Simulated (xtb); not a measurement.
# C2H7BO− (SMILES [BH2-]OCC): GFN1-xTB

Aim: the energy change on altering one bond length of C2H7BO− at GFN1-xTB, from 2 runs. 

The results are computed with xtb 6.7.1.

5 further runs of the same task are left out: 5 set aside as unsound or not needed.

## 1. The structure to begin with

C2H7BO−: 11 atoms, total charge -1, spin state doublet. As SMILES, `[BH2-]OCC`. The shape is that of a GFN2-xTB optimisation. This is one conformer, not always the lowest.

Bond lengths: B1–O2 1.564 Å, O2–C3 1.361 Å, C3–C4 1.540 Å, B1–H5 1.232 Å, B1–H6 1.234 Å, C3–H7 1.120 Å, C3–H8 1.121 Å, C4–H9 1.089 Å, C4–H10 1.092 Å, C4–H11 1.089 Å. Some angles: B1–O2–C3 115.0°, O2–C3–C4 111.0°, O2–B1–H5 110.1°, O2–B1–H6 110.3°, O2–C3–H7 112.6°, O2–C3–H8 112.4°, C4–C3–H7 107.6°, C4–C3–H8 107.6°, C3–C4–H9 109.7°, C3–C4–H10 111.0°.

## 2. Energy and forces at GFN1-xTB

File geom.xyz:

```xyz
11
start
B     -0.11542     2.13029     0.38179
O      0.02883     0.78735    -0.40757
C     -0.05983    -0.33795     0.35273
C      0.12415    -1.60245    -0.50739
H     -1.08852     2.76289    -0.03261
H      0.94121     2.76565     0.34078
H      0.70788    -0.36753     1.16736
H     -1.04796    -0.42381     0.87586
H     -0.63585    -1.62932    -1.28677
H      0.04394    -2.50485     0.10188
H      1.10156    -1.58027    -0.98606
```

Launch:

```console
$ xtb --gfn 1 --grad -c -1 --uhf 1 --json -P 1 -- geom.xyz | tee geom.out
```

The program printed, cut to the lines that bear on the results:

```text
* xtb version 6.7.1
[...]
          :  # basis functions                  30          :
[...]
          :  # electrons                        25          :
[...]
          :  Hamiltonian                  GFN1-xTB          :
[...]
          :  net charge                         -1          :
          :  unpaired electrons                  1          :
[...]
   *** convergence criteria satisfied after 10 iterations ***
[...]
         ::                     SUMMARY                     ::
         :::::::::::::::::::::::::::::::::::::::::::::::::::::
         :: total energy             -14.221373087368 Eh    ::
         :: gradient norm              0.022018253354 Eh/a0 ::
         :: HOMO-LUMO gap              1.346093608159 eV    ::
         ::.................................................::
         :: SCC energy               -14.339522976790 Eh    ::
         :: -> electrostatic           0.171766054863 Eh    ::
         :: repulsion energy           0.120691623440 Eh    ::
         :: dispersion energy         -0.002541734018 Eh    ::
         :: halogen bond corr.         0.000000000000 Eh    ::
         :: add. restraining           0.000000000000 Eh    ::
         :: total charge              -1.000000000000 e     ::
         :::::::::::::::::::::::::::::::::::::::::::::::::::::
[...]
        13        1.0000           -0.0202915              -0.5522 (HOMO)
        14                          0.0291765               0.7939 (LUMO)
[...]
     #   Z sym  total        # sym  WBO       # sym  WBO       # sym  WBO
 ---------------------------------------------------------------------------
     1   5 B    2.825 --     5 H    0.954     6 H    0.954     2 O    0.779
     2   8 O    1.958 --     3 C    1.033     1 B    0.779
     3   6 C    3.965 --     2 O    1.033     4 C    0.987     7 H    0.958
                             8 H    0.958
     4   6 C    3.989 --    10 H    0.992    11 H    0.988     9 H    0.988
                             3 C    0.987
     5   1 H    0.991 --     1 B    0.954
     6   1 H    0.991 --     1 B    0.954
     7   1 H    1.068 --     3 C    0.958
     8   1 H    1.068 --     3 C    0.958
     9   1 H    1.018 --     4 C    0.988
    10   1 H    1.013 --     4 C    0.992
    11   1 H    1.018 --     4 C    0.988
[...]
          | TOTAL ENERGY              -14.221373087368 Eh   |
          | GRADIENT NORM               0.022018253354 Eh/α |
          | HOMO-LUMO GAP               1.346093608159 eV   |
           -------------------------------------------------
[...]
```

Standard error:

```text
normal termination of xtb
```

It took 0.03 s on 1 thread of Intel Xeon 6975P-C (Granite Rapids), shared host.

## 3. The distorted shape: the energy at GFN1-xTB

File detailed.inp:

```
$scc
   guess=sad
$end
```

File mol.coord:

```
$coord
     -0.417807107798      3.905587688618      0.729228303958  b
     -0.145214114321      1.367798886813     -0.762445909777  o
     -0.312757232530     -0.758709921228      0.674312862776  c
      0.034914579879     -3.148268605818     -0.951078371537  c
     -2.256699599671      5.101028435056     -0.053874202087  h
      1.778629125759      5.226321056571      0.643980868750  h
      1.138004410606     -0.814608019995      2.213740455680  h
     -2.180052308057     -0.920961806289      1.662885290352  h
     -1.401277274837     -3.199045546786     -2.423893118548  h
     -0.116660352578     -4.853557460680      0.200275064414  h
      1.881951791349     -3.106354480373     -1.855633575611  h
$end
```

Launch:

```console
$ xtb mol.coord -c -1 -u 1 --input detailed.inp --gfn 1 --sp > mol.out
```

The program printed, cut to the lines that bear on the results:

```text
* xtb version 6.7.1
[...]
          :  # basis functions                  30          :
[...]
          :  # electrons                        25          :
[...]
          :  Hamiltonian                  GFN1-xTB          :
[...]
          :  net charge                         -1          :
          :  unpaired electrons                  1          :
[...]
   *** convergence criteria satisfied after 11 iterations ***
[...]
         ::                     SUMMARY                     ::
         :::::::::::::::::::::::::::::::::::::::::::::::::::::
         :: total energy             -14.217276436249 Eh    ::
         :: gradient norm              0.045500047441 Eh/a0 ::
         :: HOMO-LUMO gap              1.433133070501 eV    ::
         ::.................................................::
         :: SCC energy               -14.330246667633 Eh    ::
         :: -> electrostatic           0.170646085475 Eh    ::
         :: repulsion energy           0.115528655115 Eh    ::
         :: dispersion energy         -0.002558423732 Eh    ::
         :: halogen bond corr.         0.000000000000 Eh    ::
         :: add. restraining           0.000000000000 Eh    ::
         :: total charge              -1.000000000000 e     ::
         :::::::::::::::::::::::::::::::::::::::::::::::::::::
[...]
        13        1.0000           -0.0251501              -0.6844 (HOMO)
        14                          0.0275166               0.7488 (LUMO)
[...]
          | TOTAL ENERGY              -14.217276436249 Eh   |
          | GRADIENT NORM               0.045500047441 Eh/α |
          | HOMO-LUMO GAP               1.433133070501 eV   |
           -------------------------------------------------
[...]
```

Standard error:

```text
normal termination of xtb
```

Run time: 0.03 s. Hardware: 1 thread of Intel Xeon 6975P-C (Granite Rapids), shared host.

## 4. What came out

Level: GFN1-xTB.

```
                                                         quantity         value
                                        first shape: total energy  -14.22137 Eh
                         first shape: HOMO energy (partly filled)      -0.55 eV
                                         first shape: LUMO energy       0.79 eV
                                   first shape: dispersion energy  -6.67 kJ/mol
                            first shape: largest force on an atom    0.848 eV/Å
                                    distorted shape: total energy  -14.21728 Eh
                     distorted shape: HOMO energy (partly filled)      -0.68 eV
                                     distorted shape: LUMO energy       0.75 eV
                               distorted shape: dispersion energy  -6.72 kJ/mol
energy change with the B1–H6 bond stretched from 1.234 to 1.357 Å      0.111 eV
```

**Reading.** With the B1–H6 bond stretched from 1.234 to 1.357 Å the energy rises by 0.11 eV (2.6 kcal/mol). The first shape isn't relaxed at this level, so the change isn't measured from a minimum. The largest force (first shape) is 0.85 eV/Å: the shape isn't a stationary point for this species at this level. Mulliken charges (distorted shape) run from -0.54 on O2 to +0.25 on C3.
